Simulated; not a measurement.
# TaHCl (quartet): inputs that go wrong at a displaced geometry (v1)

3 inputs are run for TaHCl (quartet) as typed; the log has to tell whether the result can be used and what must change.

Computed with an electronic-structure code, Gaussian basis. Level: the settings change from run to run.

36 further runs of the same task are left out: 12 for a known fault of the program, 8 that didn't finish, 16 set aside as unsound or not needed. Runs told in other sessions of the task aren't counted.

## Step 1: The system

The geometry is a PBE0/def2-TZVP stationary point (not a proven minimum) with its atoms shifted at random (size 0.040 Å). No spin-orbit coupling is included. Elements past krypton take def2 core potentials.

3 atoms, charge 0, spin multiplicity 4.

Atoms are counted from 1 here; the program's logs count them from 0.

Bond lengths: Ta1–Cl2 2.323 Å, Ta1–H3 1.810 Å. Angles: Cl2–Ta1–H3 178.2°.

Geometry (Å):

| atom | x (Å) | y (Å) | z (Å) |
| --- | --- | --- | --- |
| Ta1 | -0.01543 | -0.00901 | 0.17124 |
| Cl2 | -0.01627 | -0.02515 | -2.15121 |
| H3 | 0.03170 | 0.03416 | 1.97997 |

## Step 2: Attempt 1

File in.yaml:

```yaml
crystal:
  periodic: [false, false, false]
  atoms:
    - {symbol: Ta, position_ang: [-0.015433, -0.009008, 0.171240]}
    - {symbol: Cl, position_ang: [-0.016266, -0.025151, -2.151213]}
    - {symbol: H, position_ang: [0.031698, 0.034159, 1.979973]}
basis:
  gaussian: {orbitals: def2-SVP}
magnetization: {spin_polarized: false, initial_magnetization: 3}
correlation: {method: sc_nevpt2, electrons: valence, active_space: {window: {electrons: 5, orbitals: 5}, states: [{multiplicity: 4, weights: [1, 1]}], root: 2}}
```

Command:

```sh
> dft run in.yaml --threads 1 --pin off --events-out ev --progress --plain --max-ram 2393MiB
```

What it wrote:

```text
Error: the active space averages no state 2, counted from zero
```

Run time: 0.03 s. Hardware: 1 thread of Intel Xeon 6975P-C, shared host.

**Diagnosis.** The run was refused. The root asked for lies beyond the states averaged. Cure: average more states or name a lower root.

## Step 3: Attempt 2

File in.yaml:

```yaml
crystal:
  periodic: [false, false, false]
  atoms:
    - {symbol: Ta, position_ang: [-0.015433, -0.009008, 0.171240]}
    - {symbol: Cl, position_ang: [-0.016266, -0.025151, -2.151213]}
    - {symbol: H, position_ang: [0.031698, 0.034159, 1.979973]}
basis:
  gaussian: {orbitals: def2-SVP, point_charges: [{charge: -0.50, position_ang: [3.760, -0.370, 0.696]}]}
magnetization: {spin_polarized: false, initial_magnetization: 3}
hamiltonian: {xc: pbe}
correlation: {method: sc_nevpt2, electrons: outside_noble_gas, active_space: {window: {electrons: 5, orbitals: 5}}}
```

Same command.

What it wrote:

```text
Error: invalid value for `correlation.active_space`: it starts from restricted Hartree–Fock orbitals; set hamiltonian.xc: hf without magnetization.spin_polarized
```

It took 0.03 s on 1 thread of Intel Xeon 6975P-C, shared host.

What is wrong: The run was refused. An active space is asked on a functional's orbitals. Cure: start from Hartree-Fock.

## Step 4: Attempt 3

File in.yaml:

```yaml
crystal:
  periodic: [false, false, false]
  atoms:
    - {symbol: Ta, position_ang: [-0.015433, -0.009008, 0.171240]}
    - {symbol: Cl, position_ang: [-0.016266, -0.025151, -2.151213]}
    - {symbol: H, position_ang: [0.031698, 0.034159, 1.979973]}
basis:
  gaussian: {orbitals: def2-SVP}
magnetization: {spin_polarized: false, initial_magnetization: 3}
correlation: {method: fic_mrcisd_q, electrons: outside_noble_gas, active_space: {window: {electrons: 5, orbitals: 5}, places: [1, 2]}}
accuracy: high
```

The command is unchanged.

What it wrote:

```text
Error: invalid value for `correlation.active_space`: name one of window, places and ras
```

Wall time 0.03 s (1 thread of Intel Xeon 6975P-C, shared host).

**Diagnosis.** The run was refused. The active space is defined twice. Cure: keep one definition.

## Step 5: Summary

| attempt | level | ended | cause | time |
| --- | --- | --- | --- | --- |
| 1 | NEVPT2(5,5)/def2-SVP | refused | the root asked for lies beyond the states averaged | 0.03 s |
| 2 | NEVPT2(5,5)/def2-SVP | refused | an active space is asked on a functional's orbitals | 0.03 s |
| 3 | MRCISD+Q(5,5)/def2-SVP | refused | the active space is defined twice | 0.03 s |

3 refused.
